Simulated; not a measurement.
**PbO2: how the settings move a single-point run**

Aim: see which settings change the result for PbO2, by how much, and at what cost. The cell is built on a prototype (fluorite) and needn't be the phase found in nature.

Method: reference: DFT, PBEsol, plane waves, PAW.

2 further runs of the same task are left out: 2 that didn't finish.

### 1 The starting structure

It takes space group Fm-3m (No. 225, cubic). Conventional cell: a = 5.316 Å, b = 5.316 Å, c = 5.316 Å, α = 90.00°, β = 90.00°, γ = 90.00°. Pb (site symmetry m-3m) has 8 O at 2.30 Å as nearest neighbours. Around O (site symmetry -43m) lie 4 Pb at 2.30 Å.

Structure file:

```cif
data_structure
_symmetry_space_group_name_H-M 'Fm-3m'
_symmetry_Int_Tables_number 225
_cell_length_a 5.3163
_cell_length_b 5.3163
_cell_length_c 5.3163
_cell_angle_alpha 90.000
_cell_angle_beta 90.000
_cell_angle_gamma 90.000
_cell_volume 150.26
loop_
_atom_site_label
_atom_site_type_symbol
_atom_site_symmetry_multiplicity
_atom_site_Wyckoff_symbol
_atom_site_fract_x
_atom_site_fract_y
_atom_site_fract_z
_atom_site_occupancy
Pb1 Pb 4 a 0.00000 0.00000 0.00000 1
O1 O 8 c 0.25000 0.75000 0.75000 1
```

### 2 Baseline

Input file input.yaml:

```yaml
crystal:
  lattice:
    - [0.0, 2.6581699692, 2.6581699692]
    - [2.6581699692, 0.0, 2.6581699692]
    - [2.6581699692, 2.6581699692, 0.0]
  atoms:
    - { symbol: Pb, position: [0.0, 0.0, 0.0] }
    - { symbol: O, position: [0.25, 0.25, 0.25] }
    - { symbol: O, position: [0.75, 0.75, 0.75] }
kpoints:
  mp_grid: { grid: [6, 6, 6] }
hamiltonian:
  xc: pbesol
scf:
  occupations: { method: fermi_dirac, width: 0.02 }
  n_extra_bands: 4
output:
  forces: true
  stress: true
  eigenvalues: true
```

The run is started by

```sh
dft run input.yaml --threads 4 --pin off --max-ram 3686MiB --backend cpu --events-out ev --progress --plain --runs-dir out
```

The main lines of its log:

```text
[...]
Basis set: ecut = 420 eV, 725 PW (Γ), exchange–correlation on 54×54×54 points (8 copies of the dense FFT grid, shifted against one another)
[...]
k-points: 16 of 216
[...]
SCF iter   1: F=—  HF=-12873.909949 eV  |F-HF|=—  |Δ(HF+E_count)|=         —  Δρ=1.45e-2  dr2=6.02e-2  ethr=1.77e-3  ⟨swp⟩=6.2  Hψ=1425  notcnv=0
preconditioner: auto → none  [insulator: Δε(μ)=0.426 eV  Ē_g=16.909 eV  σ=0.020 eV  W_gap=0.92  n_scr=14 (ndim 8)  ℏωp=30.9 eV  f_vac=0.050  D(μ)=0.42/eV (n_scr^D=0)  ε∞_Penn≈4.3]
SCF iter   2: F=—  HF=-12873.895225 eV  |F-HF|=—  |Δ(HF+E_count)|=   1.47e-2  Δρ=6.27e-3  dr2=1.20e-2  ethr=2.32e-4  ⟨swp⟩=2.9  Hψ=675  notcnv=0
[...]
SCF iter   5: F=—  HF=-12873.891648 eV  |F-HF|=—  |Δ(HF+E_count)|=   3.18e-5  Δρ=7.10e-5  dr2=1.15e-6  ethr=1.09e-7  ⟨swp⟩=2.3  Hψ=387  notcnv=0
SCF iter   6: F=-12873.891648 eV  HF=-12873.891648 eV  |F-HF|=1.99e-8  |Δ(HF+E_count)|=   2.63e-7  Δρ=1.41e-5  dr2=2.91e-8  ethr=3.85e-10  ⟨swp⟩=7.6  Hψ=1447  notcnv=0
[...]
SCF converged after 6 iterations
Free energy (F): -12873.891648 eV
[...]
E sigma→0 (E₀):  -12873.891329 eV
[...]
Fermi energy:    10.377088 eV
[...]
  P = ⅓ Tr σ = 0.8611 GPa (8.611 kbar)
[...]
```

It took 0.88 s on 4 threads of Arm Neoverse N1, shared host; peak memory 0.36 GiB.

### 3 Variant: ecutwfc 250

input.yaml, as its differences from that of step 2:

```diff
@@ -20 +20,3 @@
   eigenvalues: true
+basis:
+  ecutwfc: 250
```

The run is started by

```sh
dft run input.yaml --threads 4 --pin off --max-ram 3686MiB --backend cpu --events-out ev --progress --plain --runs-dir out
```

Log, shortened:

```text
Warning: basis.ecutwfc = 250 eV is below the records' recommended 420 eV, and the density's cutoff is lower with it unless basis.ecutrho_ratio is high enough to keep the records' density cutoff: compare with a run at a higher cutoff
Warning: RAYON_NUM_THREADS=4 ignored (pool sized by the plan → 4); use --threads N
scf.n_extra_bands = 4 over 13 filled bands (N_el = 26.0): the run solves 17 bands
[...]
Pseudopotentials: kind: paw
Pseudopotential: Pb, paw, valence charge 14, recommended cutoff 420 eV (normal), Pb.paw
Pseudopotential: O, paw, valence charge 6, recommended cutoff 420 eV (normal), O.paw
Functional definition: PBEsol
[...]
Crystal: 3 atoms, lattice volume = 37.565 Å³
Basis set: ecut = 250 eV, 331 PW (Γ), exchange–correlation on 40×40×40 points (8 copies of the dense FFT grid, shifted against one another)
Bands: 17, of which v1, the nominal top of the filled ones, is band 13 counted from 1 (12 counted from 0)
Symmetry: 48 space group operations
Space group: Fm-3m (ITA 225), of the structure as read, at distance tolerance 3.3e-5 Å
k-points: 16 of 216
[...]
SCF iter   1: F=—  HF=-12869.895588 eV  |F-HF|=—  |Δ(HF+E_count)|=         —  Δρ=6.57e-2  dr2=6.80e-1  ethr=1.77e-3  ⟨swp⟩=6.2  Hψ=1361  notcnv=0
[...]
SCF iter   7: F=-12869.671141 eV  HF=-12869.671141 eV  |F-HF|=2.96e-10  |Δ(HF+E_count)|=   3.21e-8  Δρ=1.45e-6  dr2=2.33e-10  ethr=3.85e-10  ⟨swp⟩=6.0  Hψ=1290  notcnv=0
[...]
SCF converged after 7 iterations
Free energy (F): -12869.671141 eV
[...]
E sigma→0 (E₀):  -12869.670821 eV
Entropy (-TS):   -0.000639 eV (-0.213 meV/atom)
Fermi energy:    10.314262 eV
[...]
--- Forces (eV/Å), atoms counted from 1 ---
  atom   1  Pb    -0.00000000     0.00000000     0.00000000
  atom   2  O     -0.00000000    -0.00000000     0.00000000
  atom   3  O     -0.00000000    -0.00000000    -0.00000000
[...]
--- Stress (GPa, compression-positive) ---
       -5.712807       0.000000       0.000000
        0.000000      -5.712807      -0.000000
        0.000000       0.000000      -5.712807
  P = ⅓ Tr σ = -5.7128 GPa (-57.128 kbar)
--- Band table (eV; the first three rows and the last of 16) ---
  k-point 0: bands = ["-8.7875", "-5.7074", "-5.5461", "-5.5461", "-5.5461", "-5.2585", "-5.2585", "7.7558", "8.3224", "8.3224", "8.3224", "9.0412", "9.0412", "9.0412", "17.3794", "17.3794", "17.3794"]
[...]
```

Run time: 0.7 s. Hardware: 4 threads of Arm Neoverse N1, shared host; peak memory 0.34 GiB.

Changing the cutoff moves the energy by +1.41 eV/atom, and the pressure goes from 0.9 to -5.7 GPa. The lower cutoff gives the higher energy: the smaller basis describes the state less well. The log warns that the cutoff is under what these potentials recommend, so the shift is basis error.

### 4 Changing settings: preconditioner kerker

input.yaml, as its differences from that of step 2:

```diff
@@ -16,2 +16,3 @@
   n_extra_bands: 4
+  mixing: { preconditioner: kerker }
 output:
```

The run is started by

```sh
dft run input.yaml --threads 4 --pin off --max-ram 3686MiB --backend cpu --events-out ev --progress --plain --runs-dir out
```

Log, shortened:

```text
Warning: RAYON_NUM_THREADS=4 ignored (pool sized by the plan → 4); use --threads N
scf.n_extra_bands = 4 over 13 filled bands (N_el = 26.0): the run solves 17 bands
[...]
Pseudopotentials: kind: paw
Pseudopotential: Pb, paw, valence charge 14, recommended cutoff 420 eV (normal), Pb.paw
Pseudopotential: O, paw, valence charge 6, recommended cutoff 420 eV (normal), O.paw
Functional definition: PBEsol
[...]
Crystal: 3 atoms, lattice volume = 37.565 Å³
Basis set: ecut = 420 eV, 725 PW (Γ), exchange–correlation on 54×54×54 points (8 copies of the dense FFT grid, shifted against one another)
Bands: 17, of which v1, the nominal top of the filled ones, is band 13 counted from 1 (12 counted from 0)
Symmetry: 48 space group operations
Space group: Fm-3m (ITA 225), of the structure as read, at distance tolerance 3.3e-5 Å
k-points: 16 of 216
[...]
SCF iter   7: F=-12873.891648 eV  HF=-12873.891648 eV  |F-HF|=8.11e-8  |Δ(HF+E_count)|=   2.43e-6  Δρ=1.00e-5  dr2=2.94e-8  ethr=3.85e-10  ⟨swp⟩=5.3  Hψ=1507  notcnv=0
[...]
SCF converged after 7 iterations
Free energy (F): -12873.891648 eV
[...]
E sigma→0 (E₀):  -12873.891329 eV
Entropy (-TS):   -0.000638 eV (-0.213 meV/atom)
Fermi energy:    10.377045 eV
[...]
--- Forces (eV/Å), atoms counted from 1 ---
  atom   1  Pb    -0.00000000     0.00000000    -0.00000000
  atom   2  O     -0.00000000    -0.00000000     0.00000000
  atom   3  O      0.00000000    -0.00000000     0.00000000
[...]
--- Stress (GPa, compression-positive) ---
        0.860180       0.000000       0.000000
        0.000000       0.860180       0.000000
        0.000000      -0.000000       0.860180
  P = ⅓ Tr σ = 0.8602 GPa (8.602 kbar)
--- Band table (eV; the first three rows and the last of 16) ---
  k-point 0: bands = ["-8.5387", "-5.3809", "-5.3809", "-5.3809", "-5.3386", "-5.0772", "-5.0772", "7.9393", "8.2699", "8.2699", "8.2699", "9.0188", "9.0188", "9.0188", "17.3182", "17.3182", "17.3182"]
[...]
```

Wall time 0.94 s (4 threads of Arm Neoverse N1, shared host); peak memory 0.35 GiB.

Same state: the changed mixing leaves the energy within 0.5 meV/atom. Cost: 7 SCF cycles against 6.

### 5 The same system, input altered

input.yaml, as its differences from that of step 2:

```diff
@@ -16,2 +16,4 @@
   n_extra_bands: 4
+  mixing: { beta: 1.0 }
+  max_iter: 85
 output:
```

The run is started by

```sh
dft run input.yaml --threads 4 --pin off --max-ram 3686MiB --backend cpu --events-out ev --progress --plain --runs-dir out
```

Log, shortened:

```text
Warning: RAYON_NUM_THREADS=4 ignored (pool sized by the plan → 4); use --threads N
scf.n_extra_bands = 4 over 13 filled bands (N_el = 26.0): the run solves 17 bands
[...]
Pseudopotentials: kind: paw
Pseudopotential: Pb, paw, valence charge 14, recommended cutoff 420 eV (normal), Pb.paw
Pseudopotential: O, paw, valence charge 6, recommended cutoff 420 eV (normal), O.paw
Functional definition: PBEsol
[...]
Crystal: 3 atoms, lattice volume = 37.565 Å³
Basis set: ecut = 420 eV, 725 PW (Γ), exchange–correlation on 54×54×54 points (8 copies of the dense FFT grid, shifted against one another)
Bands: 17, of which v1, the nominal top of the filled ones, is band 13 counted from 1 (12 counted from 0)
Symmetry: 48 space group operations
Space group: Fm-3m (ITA 225), of the structure as read, at distance tolerance 3.3e-5 Å
k-points: 16 of 216
[...]
SCF iter   6: F=-12873.891648 eV  HF=-12873.891648 eV  |F-HF|=6.00e-10  |Δ(HF+E_count)|=   2.78e-7  Δρ=2.03e-6  dr2=1.34e-9  ethr=3.85e-10  ⟨swp⟩=7.3  Hψ=1410  notcnv=0
[...]
SCF converged after 6 iterations
Free energy (F): -12873.891648 eV
[...]
E sigma→0 (E₀):  -12873.891329 eV
Entropy (-TS):   -0.000638 eV (-0.213 meV/atom)
Fermi energy:    10.376989 eV
[...]
--- Forces (eV/Å), atoms counted from 1 ---
  atom   1  Pb    -0.00000000     0.00000000     0.00000000
  atom   2  O      0.00000000    -0.00000000    -0.00000000
  atom   3  O      0.00000000     0.00000000     0.00000000
[...]
--- Stress (GPa, compression-positive) ---
        0.860267       0.000000       0.000000
        0.000000       0.860267      -0.000000
        0.000000       0.000000       0.860267
  P = ⅓ Tr σ = 0.8603 GPa (8.603 kbar)
--- Band table (eV; the first three rows and the last of 16) ---
  k-point 0: bands = ["-8.5387", "-5.3808", "-5.3808", "-5.3808", "-5.3386", "-5.0771", "-5.0771", "7.9393", "8.2699", "8.2699", "8.2699", "9.0187", "9.0187", "9.0187", "17.3182", "17.3182", "17.3182"]
[...]
```

Run time: 0.86 s. Hardware: 4 threads of Arm Neoverse N1, shared host; peak memory 0.35 GiB.

### 6 A look at that input

The run converged and reported no error. That alone doesn't make the input a sound one.

In the input, scf.mixing.beta is 1.0. The risk: mixing too aggressive. Here it converged all the same; such a setting changes the road, not the converged state.

The way back: delete scf.mixing.beta (the default then holds).

Energy and cycle count are those of the reference, so the change (mixing) left the result and the number of cycles as they were.

### 7 A further run, with the input changed

input.yaml, as its differences from that of step 2:

```diff
@@ -14,3 +14,3 @@
 scf:
-  occupations: { method: fermi_dirac, width: 0.02 }
+  occupations: { method: fixed }
   n_extra_bands: 4
```

The run is started by

```sh
dft run input.yaml --threads 4 --pin off --max-ram 3686MiB --backend cpu --events-out ev --progress --plain --runs-dir out
```

Log, shortened:

```text
Warning: RAYON_NUM_THREADS=4 ignored (pool sized by the plan → 4); use --threads N
scf.n_extra_bands = 4 over 13 filled bands (N_el = 26.0): the run solves 17 bands
[...]
Pseudopotentials: kind: paw
Pseudopotential: Pb, paw, valence charge 14, recommended cutoff 420 eV (normal), Pb.paw
Pseudopotential: O, paw, valence charge 6, recommended cutoff 420 eV (normal), O.paw
Functional definition: PBEsol
[...]
Crystal: 3 atoms, lattice volume = 37.565 Å³
Basis set: ecut = 420 eV, 725 PW (Γ), exchange–correlation on 54×54×54 points (8 copies of the dense FFT grid, shifted against one another)
Bands: 17, of which v1, the nominal top of the filled ones, is band 13 counted from 1 (12 counted from 0)
Symmetry: 48 space group operations
Space group: Fm-3m (ITA 225), of the structure as read, at distance tolerance 3.3e-5 Å
k-points: 16 of 216
[...]
SCF iter   1: F=—  HF=-12873.897365 eV  |F-HF|=—  |Δ(HF+E_count)|=         —  Δρ=1.44e-2  dr2=5.93e-2  ethr=1.77e-3  ⟨swp⟩=5.0  Hψ=1241  notcnv=0  defer=29
[...]
SCF iter   6: F=-12873.878877 eV  HF=-12873.878877 eV  |F-HF|=3.96e-8  |Δ(HF+E_count)|=   3.33e-7  Δρ=1.76e-5  dr2=4.88e-8  ethr=3.85e-10  ⟨swp⟩=8.4  Hψ=1550  notcnv=0
WARN: a fill by count may have filled part of one level: at k-index 0 the highest filled band, 9.020117 eV, and the lowest empty band, 9.020117 eV, stand 5.329e-15 eV apart, within the solve's uncertainty, 3.162e-4 eV. If they are one level, whatever splits it, however little, can move [...]
SCF converged after 6 iterations
Free energy (F): -12873.878877 eV
[...]
E sigma→0 (E₀):  -12873.878877 eV
Fermi energy:    10.330600 eV
[...]
--- Forces (eV/Å), atoms counted from 1 ---
  atom   1  Pb    -0.00000000     0.00000000    -0.00000000
  atom   2  O     -0.00000000     0.00000000    -0.00000000
  atom   3  O      0.00000000    -0.00000000     0.00000000
[...]
--- Stress (GPa, compression-positive) ---
        0.949148       0.000000      -0.000000
        0.000000       0.949148      -0.000000
        0.000000      -0.000000       0.949148
  P = ⅓ Tr σ = 0.9491 GPa (9.491 kbar)
--- Band table (eV; the first three rows and the last of 16) ---
  k-point 0: bands = ["-8.5376", "-5.3804", "-5.3804", "-5.3804", "-5.3371", "-5.0767", "-5.0767", "7.9398", "8.2712", "8.2712", "8.2712", "9.0201", "9.0201", "9.0201", "17.3182", "17.3182", "17.3182"]
[...]
```

It took 0.97 s on 4 threads of Arm Neoverse N1, shared host; peak memory 0.35 GiB.

### 8 A look at that input

This run ends as converged, with warnings (band overlap at count, metallic iterate, unresolved pair at count). Its log warns: «a fill by count may have filled part of one level: at k-index 0 the highest filled band, 9.020117 eV, and the lowest empty band, 9.020117 eV, stand 5.329e-15 eV apart ...»

In the input, scf.occupations.method is fixed; scf.occupations.width is missing. The risk: fixed occupations where they can't hold. It still converged here, which does not make the setting sound.

To undo it: set scf.occupations.method to fermi_dirac and scf.occupations.width to 0.02.

Changing the smearing moves the energy by +4.2 meV/atom (σ→0 values).

### 9 Variant: accuracy high

input.yaml, as its differences from that of step 2:

```diff
@@ -20 +20,2 @@
   eigenvalues: true
+accuracy: high
```

The run is started by

```sh
dft run input.yaml --threads 4 --pin off --max-ram 3686MiB --backend cpu --events-out ev --progress --plain --runs-dir out
```

Log, shortened:

```text
Warning: RAYON_NUM_THREADS=4 ignored (pool sized by the plan → 4); use --threads N
scf.n_extra_bands = 4 over 13 filled bands (N_el = 26.0): the run solves 17 bands
[...]
Pseudopotentials: kind: paw
Pseudopotential: Pb, paw, valence charge 14, recommended cutoff 420 eV (normal), Pb.paw
Pseudopotential: O, paw, valence charge 6, recommended cutoff 420 eV (normal), O.paw
Functional definition: PBEsol
[...]
Crystal: 3 atoms, lattice volume = 37.565 Å³
Basis set: ecut = 420 eV, 725 PW (Γ), exchange–correlation on 60×60×60 points (8 copies of the dense FFT grid, shifted against one another)
Bands: 17, of which v1, the nominal top of the filled ones, is band 13 counted from 1 (12 counted from 0)
Symmetry: 48 space group operations
Space group: Fm-3m (ITA 225), of the structure as read, at distance tolerance 3.3e-5 Å
k-points: 16 of 216
[...]
SCF iter   8: F=-12873.891648 eV  HF=-12873.891648 eV  |F-HF|=1.82e-12  |Δ(HF+E_count)|=  3.46e-11  Δρ=6.98e-8  dr2=1.05e-12  ethr=1.00e-12  ⟨swp⟩=6.6  Hψ=1281  notcnv=0
[...]
SCF converged after 8 iterations
Free energy (F): -12873.891648 eV
[...]
E sigma→0 (E₀):  -12873.891329 eV
Entropy (-TS):   -0.000638 eV (-0.213 meV/atom)
Fermi energy:    10.377000 eV
[...]
--- Forces (eV/Å), atoms counted from 1 ---
  atom   1  Pb    -0.00000000    -0.00000000     0.00000000
  atom   2  O      0.00000000    -0.00000000     0.00000000
  atom   3  O     -0.00000000    -0.00000000     0.00000000
[...]
--- Stress (GPa, compression-positive) ---
        0.860221       0.000000       0.000000
       -0.000000       0.860221      -0.000000
       -0.000000      -0.000000       0.860221
  P = ⅓ Tr σ = 0.8602 GPa (8.602 kbar)
--- Band table (eV; the first three rows and the last of 16) ---
  k-point 0: bands = ["-8.5387", "-5.3808", "-5.3808", "-5.3808", "-5.3386", "-5.0770", "-5.0770", "7.9393", "8.2699", "8.2699", "8.2699", "9.0188", "9.0188", "9.0188", "17.3182", "17.3182", "17.3182"]
[...]
```

It took 0.98 s on 4 threads of Arm Neoverse N1, shared host; peak memory 0.36 GiB.

The changed input (accuracy level) leaves the energy the same to the digits printed.

### 10 Changed: xc lda

input.yaml, as its differences from that of step 2:

```diff
@@ -12,3 +12,3 @@
 hamiltonian:
-  xc: pbesol
+  xc: lda
 scf:
```

The run is started by

```sh
dft run input.yaml --threads 4 --pin off --max-ram 3686MiB --backend cpu --events-out ev --progress --plain --runs-dir out
```

Log, shortened:

```text
Warning: RAYON_NUM_THREADS=4 ignored (pool sized by the plan → 4); use --threads N
scf.n_extra_bands = 4 over 13 filled bands (N_el = 26.0): the run solves 17 bands
[...]
Pseudopotentials: kind: paw
Pseudopotential: Pb, paw, valence charge 14, recommended cutoff 420 eV (normal), Pb.paw
Pseudopotential: O, paw, valence charge 6, recommended cutoff 420 eV (normal), O.paw
Functional definition: SPW92
[...]
Crystal: 3 atoms, lattice volume = 37.565 Å³
Basis set: ecut = 420 eV, 725 PW (Γ)
Bands: 17, of which v1, the nominal top of the filled ones, is band 13 counted from 1 (12 counted from 0)
Symmetry: 48 space group operations
Space group: Fm-3m (ITA 225), of the structure as read, at distance tolerance 3.3e-5 Å
k-points: 16 of 216
[...]
SCF iter   1: F=—  HF=-12710.200183 eV  |F-HF|=—  |Δ(HF+E_count)|=         —  Δρ=1.68e-2  dr2=8.78e-2  ethr=1.77e-3  ⟨swp⟩=6.2  Hψ=1419  notcnv=0
[...]
SCF iter   6: F=-12710.172019 eV  HF=-12710.172019 eV  |F-HF|=4.74e-8  |Δ(HF+E_count)|=   1.72e-7  Δρ=1.66e-5  dr2=5.53e-8  ethr=3.85e-10  ⟨swp⟩=7.6  Hψ=1439  notcnv=0
[...]
SCF converged after 6 iterations
Free energy (F): -12710.172019 eV
[...]
E sigma→0 (E₀):  -12710.171700 eV
Entropy (-TS):   -0.000638 eV (-0.213 meV/atom)
Fermi energy:    10.127560 eV
[...]
--- Forces (eV/Å), atoms counted from 1 ---
  atom   1  Pb     0.00000000     0.00000000     0.00000000
  atom   2  O      0.00000000     0.00000000    -0.00000000
  atom   3  O      0.00000000     0.00000000    -0.00000000
[...]
--- Stress (GPa, compression-positive) ---
       -3.867819      -0.000000       0.000000
        0.000000      -3.867819       0.000000
        0.000000       0.000000      -3.867819
  P = ⅓ Tr σ = -3.8678 GPa (-38.678 kbar)
--- Band table (eV; the first three rows and the last of 16) ---
  k-point 0: bands = ["-8.6224", "-5.5801", "-5.5801", "-5.5801", "-5.3294", "-5.2681", "-5.2681", "7.6804", "8.0324", "8.0324", "8.0324", "8.7649", "8.7649", "8.7649", "16.9785", "16.9785", "16.9785"]
[...]
```

Wall time 0.82 s (4 threads of Arm Neoverse N1, shared host); peak memory 0.34 GiB.

Total energies don't compare across a change of functional; the pressure goes from 0.9 to -3.9 GPa. At this fixed cell a lower pressure means that this functional prefers a smaller volume than the reference.

### 11 All runs together

| run | ending | energy change | pressure (GPa) | gap (eV) | force (eV/Å) | cycles | time |
| --- | --- | --- | --- | --- | --- | --- | --- |
| reference | converged | 0 | 0.9 | 0.00 | 0.00 | 6 | 0.88 s |
| 1: ecutwfc 250 | converged | +1.41 eV/atom | -5.7 | 0.00 | 0.00 | 7 | 0.7 s |
| 2: preconditioner kerker | converged | 0.0 meV/atom | 0.9 | 0.00 | 0.00 | 7 | 0.94 s |
| 3: mixing.beta 1.0 | converged | 0.0 meV/atom | 0.9 | 0.00 | 0.00 | 6 | 0.86 s |
| 4: occupations.method fixed, width left out | converged | +4.2 meV/atom (σ→0) | 0.9 | 0.00 | 0.00 | 6 | 0.97 s |
| 5: accuracy high | converged | 0.0 meV/atom | 0.9 | 0.00 | 0.00 | 8 | 0.98 s |
| 6: xc lda | converged | not comparable | -3.9 | 0.00 | 0.00 | 6 | 0.82 s |

Residual by cycle in the longest SCF loop of each run; runs are numbered as in the table. The quantity is the density residual dr2, in eV.

| cycle | reference | run 1 | run 2 | run 3 | run 4 | run 5 | run 6 |
| --- | --- | --- | --- | --- | --- | --- | --- |
| 1 | 0.0602 | 0.68 | 0.0602 | 0.0602 | 0.0593 | 0.0602 | 0.0878 |
| 2 | 0.012 | 0.149 | 0.00352 | 0.19 | 0.0118 | 0.012 | 0.0163 |
| 3 | 3.8e-4 | 0.00937 | 6.8e-4 | 0.00237 | 3.8e-4 | 3.8e-4 | 9.4e-4 |
| 4 | 2.8e-5 | 8.9e-4 | 8.6e-5 | 1.6e-5 | 2.8e-5 | 2.8e-5 | 5.3e-5 |
| 5 | 1.2e-6 | 8.3e-6 | 1.1e-5 | 9.9e-7 | 1.3e-6 | 1.2e-6 | 1.0e-6 |
| 6 | 2.9e-8 | 2.9e-7 | 1.0e-6 | 1.3e-9 | 4.9e-8 | 2.9e-8 | 5.5e-8 |
| 7 | - | 2.3e-10 | 2.9e-8 | - | - | 4.6e-11 | - |
| 8 | - | - | - | - | - | 1.0e-12 | - |

What this shows: Run 4 forced a fixed filling on bands that overlap, as the log warns, so it is not on the ground state. Semilocal functionals close small gaps, so the missing gap need not be the real solid's. Run 1 ran under the cutoff that the potentials recommend, as the log warns, so basis error is mixed into its values, and swamps them where the cutoff is far short.
